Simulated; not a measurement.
C3H8Si, SMILES CC=C[SiH3]: vertical energies of changing the electron count, run with an electronic-structure code, Python API.

The script, `ip_c3h8si.py`:
```python
'''Vertical ionisation energy of C3H8Si.'''

import dft as az

BASIS = 'cc-pVDZ'
XC = 'b3lyp'


def energy(molecule, charge=0, unpaired=0):
    calc = molecule.calculation().basis(gaussian=BASIS).functional(XC)
    if charge:
        calc = calc.charge(charge)
    if unpaired:
        calc = calc.spin('collinear', total=unpaired)
    return calc.run().report['free_energy_ev']


def main() -> None:
    geometry_ang = [
        ('C', (-1.8987, 0.364, 0.6828)),
        ('C', (-0.7291, -0.2821, 0.1505)),
        ('C', (0.4129, 0.3433, -0.0761)),
        ('Si', (2.0595, -0.4186, -0.6993)),
        ('H', (-2.761, 0.3077, -0.0697)),
        ('H', (-2.2642, -0.0385, 1.609)),
        ('H', (-1.7488, 1.4762, 0.86)),
        ('H', (-0.7952, -1.3268, -0.0592)),
        ('H', (0.5543, 1.419, 0.184)),
        ('H', (3.0738, -0.2662, 0.3253)),
        ('H', (1.7609, -1.8758, -0.9317)),
        ('H', (2.4124, 0.2426, -1.9415)),
    ]
    geometry = az.Crystal.molecule()
    for symbol, xyz in geometry_ang:
        geometry = geometry.atom(symbol, xyz)

    # total-energy differences at one geometry
    parent = energy(geometry, 0, 0)
    cation = energy(geometry, 1, 1)
    print(f'E(N)   = {parent:.5f} eV')
    print(f'E(N-1) = {cation:.5f} eV  (1 unpaired)')
    print(f'vertical ionisation energy {cation - parent:.3f} eV')


if __name__ == '__main__':
    main()
```

What does it cost to change the electron count at this fixed geometry?

At this unrelaxed geometry removing an electron costs 9.36 eV.

What the script printed:

```console
$ python ip_c3h8si.py
E(N)   = -11118.88124 eV
E(N-1) = -11109.51635 eV  (1 unpaired)
vertical ionisation energy 9.365 eV
```

Notes:
- Total energies depend on the basis set; only differences at equal settings carry meaning.
- The geometry is a force-field or estimated start, not a minimum of this method, and the basis set is short of its limit. All parts are taken at fixed geometry, without zero-point energy. At an unrelaxed start these energies can be a whole eV from those at the minimum, and a small affinity can change sign.
- b3lyp holds the VWN-RPA fit, as in Gaussian; the form of ORCA and Turbomole is b3lyp5.
- Wall time of the script: 12 s on 1 thread of Arm Neoverse V1 (shared host), peak memory 0.3 GiB.
